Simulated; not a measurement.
# Zr2GeW2: one candidate of a structure search, part 2 of 3

The task: take a trial cell of Zr2GeW2 to zero force and stress.

DFT PBE, scalar-relativistic, plane waves, PAW. The steps go on from the part before.

## 3. Rough relaxation on the coarse mesh

Input file input.yaml:

```yaml
crystal:
  lattice:
    - [-1.81772977, 1.81772977, 6.12141604]
    - [1.81772977, -1.81772977, 6.12141604]
    - [1.81772977, 1.81772977, -6.12141604]
  atoms:
    - { symbol: Zr, position: [0.75, 0.25, 0.5] }
    - { symbol: Zr, position: [0.25, 0.75, 0.5] }
    - { symbol: Ge, position: [0.0, 0.0, 0.0] }
    - { symbol: W, position: [0.36000001, 0.36000001, 0.0] }
    - { symbol: W, position: [0.63999999, 0.63999999, 0.0] }
basis:
  ecutwfc: 420
kpoints:
  mp_grid: { grid: [6, 6, 6] }
hamiltonian:
  xc: pbe
scf:
  occupations: { method: gaussian, width: 0.1 }
  lower_state_search: "off"
output:
  forces: true
  stress: true
  eigenvalues: true
relax:
  adjacent_minimum: "off"
  f_tol: 0.04
  max_steps: 70
  cell: { stress_tol: 0.4 }
```

Launch:

```
$ dft run input.yaml --threads 1 --pin off --max-ram 2560MiB --backend cpu --events-out ev --progress --plain --runs-dir out
```

The program printed:

```text
Warning: RAYON_NUM_THREADS=1 ignored (pool sized by the plan → 1); use --threads N
basis.fft_grid_basis auto: the FFT boxes are laid along the combinations [[1, 0, 1], [0, 1, 1], [0, 0, 1]] of the cell's own vectors, 3.635, 3.635 and 6.639 Å long. The dense box has 25×25×45 points. Along the cell's own vectors, as sized, it would have 45×45×45, 3.24 times as many. Of the 16 symmetry operations that the crystal satisfies within crystal.symmetry.tolerance (time reversal apart; of a slab, those that keep its plane) the dense box along the cell's own vectors carries 16, and the one as laid loses 12 of those. basis.fft_grid_basis: typed keeps the cell's own vectors: state it where this run's energies or levels are differenced outside the engine with another run's, or held beside a run that keeps those vectors.
Engine: dft, aarch64-unknown-linux-gnu
Pseudopotentials: kind: paw
Pseudopotential: Zr, paw, valence charge 12, recommended cutoff 420 eV (normal), Zr.paw
Pseudopotential: Ge, paw, valence charge 14, recommended cutoff 420 eV (normal), Ge.paw
Pseudopotential: W, paw, valence charge 14, recommended cutoff 420 eV (normal), W.paw
Functional definition: PBE
  parameter kappa = 0.804
  parameter beta = 0.06672455060314922
  exchange = pbe_x(kappa = kappa, mu = beta*pi^2/3)
  correlation = pbe_c(beta = beta)
Crystal: 5 atoms, lattice volume = 80.904 Å³
Basis set: ecut = 420 eV, 1569 PW (Γ), FFT grids on a1+a3, a2+a3, a3, exchange–correlation on 50×50×90 points (8 copies of the dense FFT grid, shifted against one another)
Bands: 40, of which v1, the nominal top of the filled ones, is band 33 counted from 1 (32 counted from 0)
Symmetry: 16 space group operations
Space group: I4/mmm (ITA 139), of the structure as read, at distance tolerance 4.3e-5 Å
k-points: 30 of 216
Non-local potential: Zr, projectors of the file, l = 0: 3, l = 1: 2, l = 2: 2, l = 3: 2
Non-local potential: Ge, projectors of the file, l = 0: 2, l = 1: 2, l = 2: 3, l = 3: 1
Non-local potential: W, projectors of the file, l = 0: 3, l = 1: 2, l = 2: 2, l = 3: 1
PAW form: soft (Blöchl's): semilocal exchange-correlation on the pseudo side does not see the compensation charge
PAW one-centre angular grid: Zr, 590 points (default); XC on 64 Gauss nodes
PAW one-centre angular grid: Ge, 590 points (default); XC on 64 Gauss nodes
PAW one-centre angular grid: W, 590 points (default); XC on 64 Gauss nodes
Initial density: superposition of atomic densities (neutral atoms: chi_scale 0, normalization atom), corrected by the library's trained network
Initial wavefunctions: pseudopotential atomic-orbital guess
Functional: x = pbe(κ = 0.804, μ = 0.2195149727645171), c = pbe(β = 0.06672455060314922)
SCF iter   1: F=—  HF=-33414.431551 eV  |F-HF|=—  |Δ(HF+E_count)|=         —  Δρ=1.80e-2  dr2=2.26e-1  ethr=1.77e-3  ⟨swp⟩=6.0  Hψ=4848  notcnv=0
preconditioner: auto → Kerker (q_TF=auto, 2.637 Å⁻¹)  [metal: Δε(μ)=0.011 eV  Ē_g=16.100 eV  σ=0.100 eV  W_gap=0.06  n_scr=24 (ndim 8)  ℏωp=28.0 eV  f_vac=0.000  D(μ)=6.46/eV (n_scr^D=62)]
SCF iter   2: F=—  HF=-33414.396308 eV  |F-HF|=—  |Δ(HF+E_count)|=   3.52e-2  Δρ=9.60e-3  dr2=6.34e-2  ethr=3.42e-4  ⟨swp⟩=1.4  Hψ=1456  notcnv=0  defer=2
SCF iter   3: F=—  HF=-33414.386030 eV  |F-HF|=—  |Δ(HF+E_count)|=   1.03e-2  Δρ=1.10e-3  dr2=1.07e-3  ethr=9.61e-5  ⟨swp⟩=2.0  Hψ=1996  notcnv=0  defer=2
SCF iter   4: F=—  HF=-33414.385960 eV  |F-HF|=—  |Δ(HF+E_count)|=   6.95e-5  Δρ=3.59e-4  dr2=6.18e-5  ethr=1.62e-6  ⟨swp⟩=2.0  Hψ=1667  notcnv=0  defer=2
SCF iter   5: F=—  HF=-33414.385861 eV  |F-HF|=—  |Δ(HF+E_count)|=   9.90e-5  Δρ=1.30e-4  dr2=1.58e-5  ethr=9.36e-8  ⟨swp⟩=2.0  Hψ=1672  notcnv=0  defer=8
SCF iter   6: F=—  HF=-33414.385879 eV  |F-HF|=—  |Δ(HF+E_count)|=   1.74e-5  Δρ=3.08e-5  dr2=1.05e-6  ethr=2.39e-8  ⟨swp⟩=2.0  Hψ=1661  notcnv=0  defer=10
SCF iter   7: F=-33414.385879 eV  HF=-33414.385879 eV  |F-HF|=2.67e-8  |Δ(HF+E_count)|=   6.39e-8  Δρ=5.38e-6  dr2=4.37e-8  ethr=1.52e-10  ⟨swp⟩=9.9  Hψ=5329  notcnv=0
SCF 1 converged in 7 iterations: F = -33414.385879 eV  dr2 = 4.37e-8
relax step   1: F+E_penalty+E_count = -33414.38587860 eV  Δ(F+E_penalty+E_count) = +0.000e0 eV  max|allowed force component| = 1.376e1 eV/Å  Δτ_max = 0.0000 Å  P = +81.536 GPa  Ω = 80.904 Å³  (7 SCF iters, dr2 threshold 1.00e-7 eV, accepted)
Crystal: 5 atoms, lattice volume = 90.039 Å³
Basis set: ecut = 420 eV, 1777 PW (Γ), FFT grids on a1+a3, a2+a3, a3, exchange–correlation on 50×50×90 points (8 copies of the dense FFT grid, shifted against one another)
Initial density: handed on by an earlier stage of this run
Initial wavefunctions: those handed on with the density
SCF iter   1: F=—  HF=-33423.029460 eV  |F-HF|=—  |Δ(HF+E_count)|=         —  Δρ=4.03e-2  dr2=7.96e0  ethr=3.10e-3  ⟨swp⟩=6.7  Hψ=4495  notcnv=0
preconditioner: auto → Kerker (q_TF=auto, 2.591 Å⁻¹)  [metal: Δε(μ)=0.009 eV  Ē_g=15.401 eV  σ=0.100 eV  W_gap=0.05  n_scr=32 (ndim 8)  ℏωp=26.5 eV  f_vac=0.000  D(μ)=6.90/eV (n_scr^D=62)]
SCF iter   2: F=—  HF=-33422.358865 eV  |F-HF|=—  |Δ(HF+E_count)|=   6.71e-1  Δρ=2.25e-2  dr2=2.55e0  ethr=3.10e-3  ⟨swp⟩=2.1  Hψ=1643  notcnv=0  defer=34
SCF iter   3: F=—  HF=-33422.034852 eV  |F-HF|=—  |Δ(HF+E_count)|=   3.24e-1  Δρ=4.22e-3  dr2=2.34e-2  ethr=3.10e-3  ⟨swp⟩=2.2  Hψ=1632  notcnv=0  defer=34
SCF iter   4: F=—  HF=-33422.032329 eV  |F-HF|=—  |Δ(HF+E_count)|=   2.52e-3  Δρ=1.64e-3  dr2=2.35e-3  ethr=3.55e-5  ⟨swp⟩=2.1  Hψ=1905  notcnv=0  defer=35
SCF iter   5: F=—  HF=-33422.029896 eV  |F-HF|=—  |Δ(HF+E_count)|=   2.43e-3  Δρ=6.05e-4  dr2=5.21e-4  ethr=3.56e-6  ⟨swp⟩=2.0  Hψ=1572  notcnv=0  defer=35
SCF iter   6: F=—  HF=-33422.029899 eV  |F-HF|=—  |Δ(HF+E_count)|=   2.33e-6  Δρ=1.89e-4  dr2=6.74e-5  ethr=7.89e-7  ⟨swp⟩=2.0  Hψ=1475  notcnv=0  defer=35
SCF iter   7: F=—  HF=-33422.029961 eV  |F-HF|=—  |Δ(HF+E_count)|=   6.24e-5  Δρ=4.29e-5  dr2=1.88e-6  ethr=1.02e-7  ⟨swp⟩=2.0  Hψ=1356  notcnv=0  defer=35
SCF iter   8: F=-33422.029962 eV  HF=-33422.029962 eV  |F-HF|=2.02e-8  |Δ(HF+E_count)|=   3.20e-7  Δρ=8.39e-6  dr2=8.99e-8  ethr=7.58e-10  ⟨swp⟩=10.0  Hψ=4928  notcnv=0
SCF 2 converged in 8 iterations: F = -33422.029962 eV  dr2 = 8.99e-8
relax step   2: F+E_penalty+E_count = -33422.02996151 eV  Δ(F+E_penalty+E_count) = -7.644e0 eV  max|allowed force component| = 8.068e0 eV/Å  Δτ_max = 0.1998 Å  P = +37.371 GPa  Ω = 90.039 Å³  energy of the carried Pulay correction = -5.646e-3 eV  (8 SCF iters, dr2 threshold 5.00e-7 eV, accepted)
Crystal: 5 atoms, lattice volume = 94.722 Å³
Basis set: ecut = 420 eV, 1897 PW (Γ), FFT grids on a1+a3, a2+a3, a3, exchange–correlation on 50×50×90 points (8 copies of the dense FFT grid, shifted against one another)
SCF iter   1: F=—  HF=-33425.741032 eV  |F-HF|=—  |Δ(HF+E_count)|=         —  Δρ=2.64e-2  dr2=2.83e0  ethr=3.10e-3  ⟨swp⟩=7.3  Hψ=5147  notcnv=0
preconditioner: auto → Kerker (q_TF=auto, 2.569 Å⁻¹)  [metal: Δε(μ)=0.014 eV  Ē_g=4.363 eV  σ=0.100 eV  W_gap=0.08  n_scr=32 (ndim 8)  ℏωp=18.7 eV  f_vac=0.000  D(μ)=5.48/eV (n_scr^D=50)]
SCF iter   2: F=—  HF=-33425.507011 eV  |F-HF|=—  |Δ(HF+E_count)|=   2.34e-1  Δρ=1.50e-2  dr2=9.18e-1  ethr=3.10e-3  ⟨swp⟩=1.0  Hψ=1440  notcnv=0
SCF iter   3: F=—  HF=-33425.392142 eV  |F-HF|=—  |Δ(HF+E_count)|=   1.15e-1  Δρ=2.41e-3  dr2=7.35e-3  ethr=1.39e-3  ⟨swp⟩=2.0  Hψ=1586  notcnv=0  defer=26
SCF iter   4: F=—  HF=-33425.391899 eV  |F-HF|=—  |Δ(HF+E_count)|=   2.43e-4  Δρ=1.04e-3  dr2=8.00e-4  ethr=1.11e-5  ⟨swp⟩=2.1  Hψ=1922  notcnv=0  defer=36
SCF iter   5: F=—  HF=-33425.390683 eV  |F-HF|=—  |Δ(HF+E_count)|=   1.22e-3  Δρ=3.08e-4  dr2=1.08e-4  ethr=1.21e-6  ⟨swp⟩=2.0  Hψ=1655  notcnv=0  defer=36
SCF iter   6: F=—  HF=-33425.390702 eV  |F-HF|=—  |Δ(HF+E_count)|=   1.92e-5  Δρ=9.81e-5  dr2=1.17e-5  ethr=1.64e-7  ⟨swp⟩=2.0  Hψ=1673  notcnv=0  defer=36
SCF iter   7: F=-33425.390703 eV  HF=-33425.390703 eV  |F-HF|=5.49e-8  |Δ(HF+E_count)|=   5.88e-7  Δρ=1.87e-5  dr2=2.94e-7  ethr=7.58e-10  ⟨swp⟩=8.2  Hψ=5636  notcnv=0
SCF 3 converged in 7 iterations: F = -33425.390703 eV  dr2 = 2.94e-7
relax step   3: F+E_penalty+E_count = -33425.39070304 eV  Δ(F+E_penalty+E_count) = -3.361e0 eV  max|allowed force component| = 4.503e0 eV/Å  Δτ_max = 0.1948 Å  P = +17.937 GPa  Ω = 94.722 Å³  energy of the carried Pulay correction = -8.314e-3 eV  (7 SCF iters, dr2 threshold 5.00e-7 eV, accepted)
[... from here on, the SCF cycles and remarks between the steps are left out ...]
relax step   4: F+E_penalty+E_count = -33426.57990746 eV  Δ(F+E_penalty+E_count) = -1.189e0 eV  max|allowed force component| = 3.017e-1 eV/Å  Δτ_max = 0.1962 Å  P = +8.199 GPa  Ω = 98.115 Å³  energy of the carried Pulay correction = -1.016e-2 eV  (8 SCF iters, dr2 threshold 5.00e-7 eV, accepted)
relax step   5: F+E_penalty+E_count = -33426.71431279 eV  Δ(F+E_penalty+E_count) = -1.344e-1 eV  max|allowed force component| = 4.821e-1 eV/Å  Δτ_max = 0.0146 Å  P = +1.155 GPa  Ω = 103.024 Å³  energy of the carried Pulay correction = -1.271e-2 eV  (7 SCF iters, dr2 threshold 5.00e-7 eV, accepted)
relax step   6: F+E_penalty+E_count = -33426.72955930 eV  Δ(F+E_penalty+E_count) = -1.525e-2 eV  max|allowed force component| = 1.466e-2 eV/Å  Δτ_max = 0.0175 Å  P = +0.308 GPa  Ω = 103.895 Å³  energy of the carried Pulay correction = -1.315e-2 eV  (6 SCF iters, dr2 threshold 5.00e-7 eV, accepted)
relax step   7: F+E_penalty+E_count = -33426.73305983 eV  Δ(F+E_penalty+E_count) = -3.501e-3 eV  max|allowed force component| = 8.031e-2 eV/Å  Δτ_max = 0.0009 Å  P = +0.239 GPa  Ω = 104.158 Å³  energy of the carried Pulay correction = -1.329e-2 eV  (6 SCF iters, dr2 threshold 5.00e-7 eV, accepted)
relax step   8: F+E_penalty+E_count = -33426.77301364 eV  Δ(F+E_penalty+E_count) = -3.995e-2 eV  max|allowed force component| = 4.528e-1 eV/Å  Δτ_max = 0.0330 Å  P = -0.222 GPa  Ω = 106.909 Å³  energy of the carried Pulay correction = -1.464e-2 eV  (7 SCF iters, dr2 threshold 5.00e-7 eV, accepted)
relax step   9: F+E_penalty+E_count = -33426.79911187 eV  Δ(F+E_penalty+E_count) = -2.610e-2 eV  max|allowed force component| = 1.534e-2 eV/Å  Δτ_max = 0.0509 Å  P = -0.577 GPa  Ω = 108.483 Å³  energy of the carried Pulay correction = -1.540e-2 eV  (7 SCF iters, dr2 threshold 5.00e-7 eV, accepted)
relax step  10: F+E_penalty+E_count = -33426.64710122 eV  Δ(F+E_penalty+E_count) = +1.520e-1 eV  max|allowed force component| = 1.590e0 eV/Å  Δτ_max = 0.0284 Å  P = +3.171 GPa  Ω = 104.124 Å³  energy of the carried Pulay correction = -1.327e-2 eV  (7 SCF iters, dr2 threshold 5.00e-7 eV, rejected (line search))
relax step  11: F+E_penalty+E_count = -33426.80350530 eV  Δ(F+E_penalty+E_count) = -4.393e-3 eV  max|allowed force component| = 3.022e-2 eV/Å  Δτ_max = 0.0088 Å  P = +0.452 GPa  Ω = 107.274 Å³  energy of the carried Pulay correction = -1.482e-2 eV  (9 SCF iters, accepted)
relax step  12: F+E_penalty+E_count = -33426.80389167 eV  Δ(F+E_penalty+E_count) = -3.864e-4 eV  max|allowed force component| = 2.114e-3 eV/Å  Δτ_max = 0.0006 Å  P = -0.063 GPa  Ω = 107.746 Å³  energy of the carried Pulay correction = -1.505e-2 eV  (6 SCF iters, dr2 threshold 5.00e-7 eV, accepted)
relax step  13: F+E_penalty+E_count = -33426.85809004 eV  Δ(F+E_penalty+E_count) = -5.420e-2 eV  max|allowed force component| = 4.250e-3 eV/Å  Δτ_max = 0.0000 Å  P = +0.720 GPa  Ω = 107.746 Å³  stress off target by 1.08e0 GPa  SCF on the basis re-selected at this cell (its energy is not comparable with the rows above)  (8 SCF iters)
relax step  14: F+E_penalty+E_count = -33426.86906377 eV  Δ(F+E_penalty+E_count) = -1.097e-2 eV  max|allowed force component| = 1.486e-3 eV/Å  Δτ_max = 0.0096 Å  P = +0.296 GPa  Ω = 108.714 Å³  energy of the carried Pulay correction = -2.120e-4 eV  (6 SCF iters, dr2 threshold 5.00e-7 eV, accepted)
relax step  15: F+E_penalty+E_count = -33426.87041263 eV  Δ(F+E_penalty+E_count) = -1.349e-3 eV  max|allowed force component| = 1.491e-2 eV/Å  Δτ_max = 0.0058 Å  P = +0.038 GPa  Ω = 109.322 Å³  energy of the carried Pulay correction = -3.499e-4 eV  (6 SCF iters, dr2 threshold 4.57e-7 eV, accepted)
iter 1 solved again at ethr=2.51e-8 eV; its pass at ethr=3.10e-3 eV (dr2=1.66e-5 eV) is discarded
SCF iter   1: F=—  HF=-33426.869326 eV  |F-HF|=—  |Δ(HF+E_count)|=         —  Δρ=5.06e-4  dr2=6.19e-6  ethr=2.51e-8  ⟨swp⟩=3.3  Hψ=8246  notcnv=0
preconditioner: auto → Kerker (q_TF=auto, 2.508 Å⁻¹)  [metal: Δε(μ)=0.010 eV  Ē_g=3.959 eV  σ=0.100 eV  W_gap=0.06  n_scr=32 (ndim 8)  ℏωp=17.4 eV  f_vac=0.000  D(μ)=7.52/eV (n_scr^D=78)]
SCF iter   2: F=—  HF=-33426.870404 eV  |F-HF|=—  |Δ(HF+E_count)|=   1.08e-3  Δρ=2.57e-4  dr2=1.61e-6  ethr=9.38e-9  ⟨swp⟩=2.0  Hψ=1372  notcnv=0
SCF iter   3: F=—  HF=-33426.870783 eV  |F-HF|=—  |Δ(HF+E_count)|=   3.79e-4  Δρ=4.39e-6  dr2=1.25e-8  ethr=2.44e-9  ⟨swp⟩=1.8  Hψ=1230  notcnv=0
iter 4 did not close the SCF: its close was put off for the readings that it lacked (scf_convergence_deferred on its scf_iter line)
SCF iter   4: F=-33426.870783 eV  HF=-33426.870783 eV  |F-HF|=3.57e-10  |Δ(HF+E_count)|=   6.83e-8  Δρ=1.22e-6  dr2=2.69e-9  ethr=1.89e-11  ⟨swp⟩=2.3  Hψ=1604  notcnv=0
iter 5 did not close the SCF: its close was put off for the readings that it lacked (scf_convergence_deferred on its scf_iter line)
SCF iter   5: F=-33426.870783 eV  HF=-33426.870783 eV  |F-HF|=4.37e-10  |Δ(HF+E_count)|=  3.20e-10  Δρ=4.99e-7  dr2=5.00e-10  ethr=4.08e-12  ⟨swp⟩=2.0  Hψ=1437  notcnv=0
SCF iter   6: F=-33426.870783 eV  HF=-33426.870783 eV  |F-HF|=3.64e-11  |Δ(HF+E_count)|=  1.24e-10  Δρ=2.06e-7  dr2=7.83e-11  ethr=1.00e-12  ⟨swp⟩=2.1  Hψ=3642  notcnv=0
SCF 16 converged in 6 iterations: F = -33426.870783 eV  dr2 = 7.83e-11
relax step  16: F+E_penalty+E_count = -33426.87078289 eV  Δ(F+E_penalty+E_count) = -3.703e-4 eV  max|allowed force component| = 1.486e-2 eV/Å  Δτ_max = 0.0000 Å  P = +0.035 GPa  Ω = 109.322 Å³  stress off target by 1.44e-1 GPa  SCF on the basis re-selected at this cell (its energy is not comparable with the rows above)  (6 SCF iters)
basis re-selected at this cell: Δ(F+E_penalty+E_count) = -3.703e-4 eV, ΔP = -0.003 GPa vs the last step (what re-selecting the basis moved, of the pressure what is left beyond the Pulay correction that the steps carried, after the strain that the cell walked since its last selection, with what the two solves' SCF thresholds leave and, on support functions, any second-order correction that the steps lacked; it is no measure of the basis error at this ecutwfc). This SCF's stress stands 1.44e-1 GPa from its target on what of the cell is left free (relax.cell.stress_tol is 4.00e-1 GPa) and its largest allowed force component is 1.49e-2 eV/Å (relax.f_tol is 4.00e-2 eV/Å): within both
SCF converged after 6 iterations
Free energy (F): -33426.870783 eV
Harris-Foulkes:  -33426.870783 eV  (|F-HF|=3.64e-11)
Internal energy: -33426.833177 eV  (E = F + TS)
E sigma→0 (E₀):  -33426.851980 eV
Entropy (-TS):   -0.037606 eV (-7.521 meV/atom)
Fermi energy:    13.630998 eV
--- Per-component energies (eV) ---
  E_band       = -655.725058
  E_kinetic    = 1674.291148
  E_local      = -5422.218109  (includes V_loc(G=0)·N_el)
  E_nonlocal   = 587.799959
  E_hartree    = 2071.476898
  E_xc         = -927.672138
  E_vxc        = -917.568617  (∫ρ·V_xc dr)
  E_paw        = -25052.622966  (= ΣΔE_a)
  E_vpaw       = -720.983804  (= ΣTr[D̂ρ^β])
  E_aug_tail   = 0.000256  (compensation charges beyond the density's cutoff)
  E_ewald      = -6357.888226
  E_smearing   = -0.037606  (= −TS)
  E_closure    = 0.000000  (closes the sum)
  Σ components = -33426.870783   (vs F -33426.870783, Δ=0.00e0)
--- Forces (eV/Å), atoms counted from 1 ---
  atom   1  Zr     0.00000000    -0.00000000     0.00000000
  atom   2  Zr     0.00000000    -0.00000000     0.00000000
  atom   3  Ge    -0.00000000    -0.00000000    -0.00000000
  atom   4  W     -0.00000000    -0.00000000    -0.01485993
  atom   5  W      0.00000000    -0.00000000     0.01485993
  max |Σ_I F_I| component: 1.91e-17 eV/Å
--- Stress (GPa, compression-positive) ---
       -0.019337      -0.000000      -0.000000
       -0.000000      -0.019337      -0.000000
        0.000000      -0.000000       0.143729
  P = ⅓ Tr σ = 0.0350 GPa (0.350 kbar)
--- Band table (eV; the first three rows and the last of 30) ---
  k-point 0: bands = ["-59.7212", "-59.5304", "-34.5750", "-34.3971", "-24.8672", "-24.0358", "-24.0358", "-23.8227", "-23.8227", "-23.2021", "-12.9729", "-12.9729", "-12.6848", "-12.5100", "-12.2592", "-12.2592", "-10.9060", "-10.8985", "-10.8985", "-10.8856", "-10.8818", "4.7676", "9.2879", "10.4116", "11.1348", "11.1348", "11.3506", "11.4934", "12.3277", "12.5166", "12.5555", "12.7928", "12.7928", "13.6652", "14.5357", "14.5357", "14.5815", "15.1146", "17.4773", "17.4773"]
  k-point 1: bands = ["-59.7211", "-59.5304", "-34.5530", "-34.4195", "-24.8711", "-24.0382", "-24.0347", "-23.8241", "-23.8203", "-23.2028", "-12.9994", "-12.7851", "-12.6583", "-12.5274", "-12.4763", "-12.2413", "-10.9057", "-10.8987", "-10.8987", "-10.8857", "-10.8810", "5.1380", "9.3827", "10.7576", "10.7845", "10.9652", "11.1623", "11.6865", "12.1897", "12.3055", "12.6495", "13.1728", "13.4512", "13.9750", "14.0646", "14.4450", "14.9667", "15.2981", "16.6667", "16.8213"]
  k-point 2: bands = ["-59.7210", "-59.5304", "-34.5084", "-34.4639", "-24.8790", "-24.0431", "-24.0324", "-23.8268", "-23.8155", "-23.2043", "-13.0518", "-12.8894", "-12.6048", "-12.5619", "-12.3927", "-12.2054", "-10.9051", "-10.8990", "-10.8987", "-10.8861", "-10.8795", "5.8021", "9.3494", "10.3793", "10.5385", "10.8997", "11.3941", "12.2169", "12.5776", "12.8864", "13.0367", "13.4486", "13.4490", "13.7015", "13.8187", "14.3863", "14.6025", "15.5800", "16.1891", "16.5503"]
  k-point 29: bands = ["-59.7211", "-59.5305", "-34.5745", "-34.3971", "-24.8818", "-24.0391", "-24.0391", "-23.8192", "-23.8192", "-23.1847", "-12.9743", "-12.9743", "-12.6916", "-12.5093", "-12.2586", "-12.2586", "-10.9059", "-10.8986", "-10.8986", "-10.8856", "-10.8821", "5.0955", "8.6351", "9.5323", "11.3859", "11.3985", "11.4798", "11.4798", "11.7220", "12.4165", "12.4165", "13.4721", "13.7028", "13.8655", "14.3860", "14.3860", "14.5902", "16.1871", "17.2480", "17.2480"]
--- Relaxed structure (14 steps of the walk, 13 accepted, 2 SCFs on fresh bases) ---
  F+E_penalty+E_count = -33426.87078289 eV   max|allowed force component| = 1.486e-2 eV/Å   (the final SCF, on the basis selected at the relaxed cell)
  cell:  # Å, volume = 109.3219 Å³
    - [-2.1539807041649874, 2.1539807041649874, 5.890653551318001]
    - [2.1539807041649874, -2.1539807041649874, 5.890653551318001]
    - [2.1539807041649874, 2.1539807041649874, -5.890653551318001]
  atoms:
    - { symbol: Zr, position: [0.75, 0.24999999999999992, 0.5000000000000001] }
    - { symbol: Zr, position: [0.24999999999999992, 0.75, 0.5000000000000001] }
    - { symbol: Ge, position: [-6.128221790982606e-19, -6.128221790982609e-19, -6.8590992914622675e-34] }
    - { symbol: W, position: [0.40095894233173085, 0.40095894233173085, -4.458525948459726e-33] }
    - { symbol: W, position: [0.5990410576682689, 0.5990410576682689, -3.944520224365129e-33] }
```

It took 2.1 min on 1 thread of Arm Neoverse V1, shared host; peak memory 0.45 GiB.

Step by step:

| step | energy from step 1 (eV/cell) | largest force component (eV/Å) | pressure (GPa) | volume (Å³) |
| --- | --- | --- | --- | --- |
| 1 | 0.0000 | 13.7601 | 81.54 | 80.90 |
| 2 | -7.6441 | 8.0679 | 37.37 | 90.04 |
| 3 | -11.0048 | 4.5027 | 17.94 | 94.72 |
| 4 | -12.1940 | 0.3017 | 8.20 | 98.12 |
| 5 | -12.3284 | 0.4821 | 1.16 | 103.02 |
| 6 | -12.3437 | 0.0147 | 0.31 | 103.89 |
| 7 | -12.3472 | 0.0803 | 0.24 | 104.16 |
| 8 | -12.3871 | 0.4528 | -0.22 | 106.91 |
| 9 | -12.4132 | 0.0153 | -0.58 | 108.48 |
| 10 | -12.2612 | 1.5896 | 3.17 | 104.12 |
| 11 | -12.4176 | 0.0302 | 0.45 | 107.27 |
| 12 | -12.4180 | 0.0021 | -0.06 | 107.75 |
| 13 | -12.4722 | 0.0043 | 0.72 | 107.75 |
| 14 | -12.4832 | 0.0015 | 0.30 | 108.71 |
| 15 | -12.4845 | 0.0149 | 0.04 | 109.32 |
| 16 | -12.4849 | 0.0149 | 0.04 | 109.32 |

Step 1 is the start. Steps 13, 16 each repeat the geometry before them on a plane-wave basis chosen anew, so the energy can jump there without any move. Step 10 was tried and not accepted.

Lengths and angles in the start's conventional setting:

|  | before | after | change |
| --- | --- | --- | --- |
| a (Å) | 3.635 | 4.308 | +18.5 % |
| b (Å) | 3.635 | 4.308 | +18.5 % |
| c (Å) | 12.243 | 11.781 | -3.8 % |
| volume (Å³/atom) | 16.18 | 21.86 | +35.1 % |
| shortest distance (Å) | 2.262 | 2.334 | +3.2 % |
| space group (0.01 Å) | I4/mmm | I4/mmm | same |

Forces and stress were held to the start's 16 operations: a distortion of lower symmetry was not tested.

(Continued in part 3 of 3.)
